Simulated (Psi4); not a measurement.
# SVWN5/def2-SVP (core potential) run of InN2H5 (SMILES [NH2][InH][NH2]), part 2 of 2

Psi4 1.11.

## (3) The triplet

Contents of calc.in:

```
memory 1.6 GB

molecule geom {
  0 3
  N     -0.969700     0.858000    -1.127000
  In     0.248000     0.564800     0.455500
  N      0.742700    -1.375200     0.709600
  H     -1.482100     0.076800    -1.506600
  H     -1.538200     1.689200    -1.171800
  H      0.799000     1.819200     1.467500
  H      1.570900    -1.614700     1.231800
  H      0.629500    -2.018100    -0.059000
  symmetry c1
}

set globals {
  basis def2-SVP
  reference uks
  puream true
  e_convergence 1e-09
  d_convergence 1e-08
  scf_type pk
  dft_radial_points 99
  dft_spherical_points 590
  maxiter 100
}

e, wfn = gradient('scf', dft_functional={"name": "SVWN5", "x_functionals": {"LDA_X": {}}, "c_functionals": {"LDA_C_VWN": {}}}, return_wfn=True)
oeprop(wfn, 'MAYER_INDICES', 'WIBERG_LOWDIN_INDICES', 'LOWDIN_CHARGES', title='SCF')
print_variables()
```

The run is started by

```bash
$ psi4 -i calc.in -o calc.out -n 1
```

calc.out:

```text
Psi4 1.11 release

gradient() will perform analytic gradient computation.

   => Loading Basis Set <=

    Name: DEF2-SVP
    Role: ORBITAL
    Keyword: BASIS

    !!!  WARNING: ECP capability is in beta. Please check occupations closely.  !!!

         ---------------------------------------------------------
                                   SCF
                              UKS Reference
                        1 Threads,   1525 MiB Core
         ---------------------------------------------------------

  ==> Geometry <==

    Molecular point group: c1
    Full point group: C1

    Geometry (in Angstrom), charge = 0, multiplicity = 3:

       Center              X                  Y                   Z               Mass
    ------------   -----------------  -----------------  -----------------  -----------------
         N           -1.140680369009     0.468627383609    -1.440995957045    14.003074004430
         IN           0.077019630991     0.175427383609     0.141504042955   114.903878776000
         N            0.571719630991    -1.764572616391     0.395604042955    14.003074004430
[... 4 lines of this table left out ...]
         H            0.458519630991    -2.407472616391    -0.372995957045     1.007825032230

  Running in c1 symmetry.

  Rotational constants: A =      0.42539  B =      0.17226  C =      0.12315 [cm^-1]
  Rotational constants: A =  12752.85487  B =   5164.16105  C =   3691.90502 [MHz]
  Nuclear repulsion =  130.554365533382651

  Charge       = 0
  Multiplicity = 3
  Electrons    = 40
  Nalpha       = 21
  Nbeta        = 19

  ==> Algorithm <==

  SCF Algorithm Type is PK.
  DIIS enabled.
  MOM disabled.
  Fractional occupation disabled.
  Guess Type is SAD.
  Energy threshold   = 1.00e-09
  Density threshold  = 1.00e-08
  Integral threshold = 1.00e-12

  ==> Primary Basis <==

  Basis Set: DEF2-SVP
    Blend: DEF2-SVP
    Number of shells: 37
    Number of basis functions: 79
    Number of Cartesian functions: 83
    Spherical Harmonics?: true
    Max angular momentum: 2

  Core potential: DEF2-SVP
    Number of shells: 4
    Number of ECP primitives: 18
    Number of ECP core electrons: 28
    Max angular momentum: 3

  ==> DFT Potential <==

   => LibXC <=

    Version 7.1.2

   => Composite Functional: SVWN5 <=

    Slater exchange
    Vosko, Wilk & Nusair (VWN5)

    Deriv               =              1
    GGA                 =          FALSE
    Meta                =          FALSE

    Exchange Hybrid     =          FALSE
    MP2 Hybrid          =          FALSE

   => Exchange Functionals <=

    1.0000         XC_LDA_X

   => Correlation Functionals <=

    1.0000     XC_LDA_C_VWN

   => LibXC Density Thresholds  <==

    XC_LDA_C_VWN:  1.00E-15
    XC_LDA_X:  1.00E-15

   => Molecular Quadrature <=

    Radial Scheme          =       TREUTLER
    Pruning Scheme         =           NONE
    Nuclear Scheme         =       TREUTLER

    Blocking Scheme        =         OCTREE
    BS radius alpha        =              1
    Pruning alpha          =              1
    Radial Points          =             99
    Spherical Points       =            590
    Total Points           =         445917
    Total Blocks           =           3190
    Max Points             =            256
    Max Functions          =             78
    Weights Tolerance      =       1.00E-15

  ==> Integral Setup <==

  Using in-core PK algorithm.
   Calculation information:
      Number of atoms:                   8
      Number of AO shells:              37
      Number of primitives:             72
      Number of atomic orbitals:        83
      Number of basis functions:        79

      Integral cutoff                 1.00e-12
      Number of threads:                 1

  Performing in-core PK
  Using 9988760 doubles for integral storage.
  We computed 230663 shell quartets total.
  Whereas there are 247456 unique shell quartets.

  ==> DiskJK: Disk-Based J/K Matrices <==

    J tasked:                  Yes
    K tasked:                   No
    wK tasked:                  No
    Memory [MiB]:              953
    Schwarz Cutoff:          1E-12

  Cached 100.0% of DFT collocation blocks in 0.187 [GiB].

  Minimum eigenvalue in the overlap matrix is 1.8784190435E-02.
  Reciprocal condition number of the overlap matrix is 4.0129993942E-03.
    Using symmetric orthogonalization.

  ==> Pre-Iterations <==

  SCF Guess: Superposition of Atomic Densities via on-the-fly atomic UHF (no occupation information).

   -------------------------
    Irrep   Nso     Nmo
   -------------------------
     A         79      79
   -------------------------
    Total      79      79
   -------------------------

  ==> Iterations <==

                        Total Energy        Delta E     RMS |[F,P]|

   @UKS iter SAD:  -300.09084396720374   -3.00091e+02   0.00000e+00
   @UKS iter   1:  -300.30261346063952   -2.11769e-01   1.66178e-02 DIIS/ADIIS
   @UKS iter   2:  -295.11701266644951    5.18560e+00   3.35510e-02 DIIS/ADIIS
   @UKS iter   3:  -300.92409945806889   -5.80709e+00   4.98747e-03 DIIS/ADIIS
   @UKS iter   4:  -300.82091763168785    1.03182e-01   7.75895e-03 DIIS/ADIIS
   @UKS iter   5:  -300.89464371234357   -7.37261e-02   7.06477e-03 DIIS/ADIIS
   @UKS iter   6:  -301.04095901022851   -1.46315e-01   4.50091e-03 DIIS/ADIIS
   @UKS iter   7:  -301.11884991992497   -7.78909e-02   2.35159e-03 DIIS/ADIIS
   @UKS iter   8:  -301.13271821325247   -1.38683e-02   1.43429e-03 DIIS/ADIIS
   @UKS iter   9:  -301.13099684112427    1.72137e-03   1.72721e-03 DIIS/ADIIS
   @UKS iter  10:  -301.14742798573229   -1.64311e-02   6.19318e-04 DIIS/ADIIS
   @UKS iter  11:  -301.14757731098177   -1.49325e-04   5.76034e-04 DIIS/ADIIS
   @UKS iter  12:  -301.14695122799378    6.26083e-04   6.75514e-04 DIIS/ADIIS
   @UKS iter  13:  -301.14911192176066   -2.16069e-03   2.72838e-04 DIIS/ADIIS
   @UKS iter  14:  -301.14945054664503   -3.38625e-04   3.25755e-05 DIIS
   @UKS iter  15:  -301.14945530765090   -4.76101e-06   2.08152e-05 DIIS
   @UKS iter  16:  -301.14945853723168   -3.22958e-06   2.31983e-06 DIIS
   @UKS iter  17:  -301.14945848211516    5.51165e-08   3.47737e-06 DIIS
   @UKS iter  18:  -301.14945856390131   -8.17861e-08   7.63052e-07 DIIS
   @UKS iter  19:  -301.14945856681004   -2.90873e-09   1.52494e-07 DIIS
   @UKS iter  20:  -301.14945856690520   -9.51559e-11   8.93326e-08 DIIS
   @UKS iter  21:  -301.14945856694692   -4.17231e-11   2.04805e-08 DIIS
   @UKS iter  22:  -301.14945856695152   -4.60432e-12   7.42495e-09 DIIS
  Energy and wave function converged.
[... 8 lines left out ...]
   @Spin Contamination Metric:   2.426946277E-03
   @S^2 Expected:                2.000000000E+00
   @S^2 Observed:                2.002426946E+00
   @S   Expected:                1.000000000E+00
   @S   Observed:                1.000000000E+00
[... 41 lines left out ...]
    Final Occupation by Irrep:
[... 6 lines left out ...]
  @UKS Final Energy:  -301.14945856695152
[... 3 lines left out ...]
    Nuclear Repulsion Energy =            130.5543655333826507
    One-Electron Energy =                -746.0033511287845158
    Two-Electron Energy =                 345.3262215531490256
    DFT Exchange-Correlation Energy =     -31.0266945246987227
    Empirical Dispersion Energy =           0.0000000000000000
    VV10 Nonlocal Energy =                  0.0000000000000000
    Total Energy =                       -301.1494585669515232
[... 23 lines left out ...]
 Dipole X            :          5.6730184           -6.1248192           -0.4518009
 Dipole Y            :         12.9201760          -13.9501560           -1.0299800
 Dipole Z            :         10.4210019          -11.2518796           -0.8308778
[... 98 lines left out ...]
    Weights Tolerance      =       1.00E-15
[... 47 lines left out ...]
  Alpha Contribution:
  Irrep: 1 Size: 8 x 8

                 1                   2                   3                   4                   5

    1     0.00000000000000     0.37022644584179     0.00666284506876     0.47637207089156     0.47623736561911
    2     0.37022644584179     0.00000000000000     0.37022283943289     0.00382418536096     0.00139955407511
    3     0.00666284506876     0.37022283943289     0.00000000000000     0.00027076158836     0.00118515680725
[... 4 lines of this table left out ...]
    8     0.00027036475655     0.00383033163859     0.47637361954395     0.00024947964761     0.00006448790176

                 6                   7                   8

    1     0.01382005525831     0.00118390144287     0.00027036475655
    2     0.47541978865033     0.00139966510829     0.00383033163859
    3     0.01381615723738     0.47624271094366     0.47637361954395
[... 4 lines of this table left out ...]
    8     0.00310468679715     0.00277125871572     0.00000000000000

  Beta Contribution:
  Irrep: 1 Size: 8 x 8

                 1                   2                   3                   4                   5

    1     0.00000000000000     0.47485935306869     0.35223966075579     0.47095948260093     0.47059825403289
    2     0.47485935306869     0.00000000000000     0.47483801147820     0.00636341015890     0.00660234160726
    3     0.35223966075579     0.47483801147820     0.00000000000000     0.00353762500052     0.00441937574664
[... 4 lines of this table left out ...]
    8     0.00353734916747     0.00636226432311     0.47096504180791     0.00029814971663     0.00013749883639

                 6                   7                   8

    1     0.02603457067576     0.00441854063865     0.00353734916747
    2     0.44590654057735     0.00660193005969     0.00636226432311
    3     0.02604836115310     0.47060559057320     0.47096504180791
[... 4 lines of this table left out ...]
    8     0.00337112720375     0.00214596641397     0.00000000000000

  Atomic Valences:

 #  #
 Irrep: 1
      1:    3.147420259819138
      2:    2.647856661381168
      3:    3.147427757137625
      4:    0.973466951554103
      5:    0.967251942139442
      6:    1.016830080999411
      7:    0.967263059659385
      8:    0.973481626470571

  Wiberg Bond Indices using Orthogonal Lowdin Orbitals:

  Total Bond Index:
  Irrep: 1 Size: 8 x 8

                 1                   2                   3                   4                   5

    1     0.00000000000000     1.03425235979136     0.32547228012798     1.03267398056541     1.02834778530971
    2     1.03425235979136     0.00000000000000     1.03424537186663     0.05391068866667     0.05449900940812
    3     0.32547228012798     1.03424537186663     0.00000000000000     0.00995291447425     0.01221549391533
[... 4 lines of this table left out ...]
    8     0.00995293000836     0.05389638693227     1.03268034380767     0.00037111406533     0.00041567815946

                 6                   7                   8

    1     0.03667828093241     0.01221579716667     0.00995293000836
    2     0.96409358090143     0.05449257818773     0.05389638693227
    3     0.03668489766206     1.02837827136449     1.03268034380767
[... 4 lines of this table left out ...]
    8     0.00670621895905     0.04305320251622     0.00000000000000

  Alpha Contribution:
  Irrep: 1 Size: 8 x 8

                 1                   2                   3                   4                   5

    1     0.00000000000000     0.48355790381508     0.00883137639560     0.53285991243959     0.53082277827356
    2     0.48355790381508     0.00000000000000     0.48356160355613     0.02609956198440     0.02655174830087
    3     0.00883137639560     0.48356160355613     0.00000000000000     0.00079295346974     0.00188399163860
[... 4 lines of this table left out ...]
    8     0.00079233523156     0.02608796236684     0.53286382870230     0.00007124910731     0.00009454039667

                 6                   7                   8

    1     0.01218956020987     0.00188279286972     0.00079233523156
    2     0.49913325486666     0.02654446715662     0.02608796236684
    3     0.01218841325631     0.53084328277672     0.53286382870230
[... 4 lines of this table left out ...]
    8     0.00326888027476     0.02188673948250     0.00000000000000

  Beta Contribution:
  Irrep: 1 Size: 8 x 8

                 1                   2                   3                   4                   5

    1     0.00000000000000     0.55069445597629     0.31664090373238     0.49981406812581     0.49752500703615
    2     0.55069445597629     0.00000000000000     0.55068376831051     0.02781112668227     0.02794726110724
    3     0.31664090373238     0.55068376831051     0.00000000000000     0.00915996100451     0.01033150227673
[... 4 lines of this table left out ...]
    8     0.00916059477680     0.02780842456543     0.49981651510537     0.00029986495802     0.00032113776278

                 6                   7                   8

    1     0.02448872072255     0.01033300429695     0.00916059477680
    2     0.46496032603477     0.02794811103110     0.02780842456543
    3     0.02449648440575     0.49753498858777     0.49981651510537
[... 4 lines of this table left out ...]
    8     0.00343733868429     0.02116646303372     0.00000000000000

  Atomic Valences:

 #  #
 Irrep: 1
      1:    3.479593413901891
      2:    3.249389975754205
      3:    3.479629573218403
      4:    1.147079992562293
      5:    1.141894720840052
      6:    1.056525413490893
      7:    1.141922213008064
      8:    1.147075874448343

  Variable Map:
  ----------------------------------------------------------------------------
  "CURRENT ENERGY"              =>    -301.149458566952
  "CURRENT REFERENCE ENERGY"    =>    -301.149458566952
  "DD SOLVATION ENERGY"         =>       0.000000000000
  "DFT FUNCTIONAL TOTAL ENERGY" =>    -301.149458566952
  "DFT TOTAL ENERGY"            =>    -301.149458566952
  "DFT VV10 ENERGY"             =>       0.000000000000
  "DFT XC ENERGY"               =>     -31.026694524699
  "GRID ELECTRONS ALPHA"        =>      20.999999980819
  "GRID ELECTRONS BETA"         =>      19.000000055704
  "GRID ELECTRONS TOTAL"        =>      40.000000036523
  "NUCLEAR REPULSION ENERGY"    =>     130.554365533383
  "ONE-ELECTRON ENERGY"         =>    -746.003351128785
  "PCM POLARIZATION ENERGY"     =>       0.000000000000
  "PE ENERGY"                   =>       0.000000000000
  "SCF ITERATION ENERGY"        =>    -301.149458566952
  "SCF ITERATIONS"              =>      22.000000000000
  "SCF TOTAL ENERGY"            =>    -301.149458566952
  "TWO-ELECTRON ENERGY"         =>     345.326221553149
  "XC GRID RADIAL POINTS"       =>      99.000000000000
  "XC GRID SPHERICAL POINTS"    =>     590.000000000000
  "XC GRID TOTAL POINTS"        =>  445917.000000000000

  Array Variable Map:
  ----------------------------------------------------------------------------
  "CURRENT DIPOLE"              =>      -0.451800858789 ... -0.830877764589 1 by 3
  "CURRENT GRADIENT"            =>       0.003227816738 ... 0.012898508260 8 by 3
  "DFT TOTAL GRADIENT"          =>       0.003227816738 ... 0.012898508260 8 by 3
  "SCF DIPOLE"                  =>      -0.451800858789 ... -0.830877764589 1 by 3
  "SCF TOTAL ENERGIES"          =>    -300.090843967204 ... -301.149458566952 1 by 23
  "SCF TOTAL GRADIENT"          =>       0.003227816738 ... 0.012898508260 8 by 3

    Psi4 run time: 0:00:19.19
```

It took 20 s on 1 thread of AMD EPYC 9R45 (Zen 5), shared host; peak memory 0.51 GiB.

## (4) Summary of results

This closing draws on all 2 parts.

At SVWN5/def2-SVP (core potential):

```
                                        quantity          value
                           singlet: total energy  -301.30518 Eh
                          singlet: dipole moment         0.67 D
                            singlet: HOMO energy       -5.14 eV
                            singlet: LUMO energy       -1.11 eV
                          singlet: HOMO–LUMO gap        4.03 eV
               singlet: largest force on an atom     0.823 eV/Å
                           triplet: total energy  -301.14946 Eh
                          triplet: dipole moment         3.55 D
     triplet: HOMO energy (highest over α and β)       -1.53 eV
                                   triplet: ⟨S²⟩          2.002
               triplet: largest force on an atom     2.370 eV/Å
vertical energy of the triplet above the singlet       4.237 eV
```

What this shows: At this shape the triplet lies 4.24 eV (98 kcal/mol) above the singlet. The largest force (singlet) is 0.82 eV/Å: the shape isn't a stationary point for this species at this level.
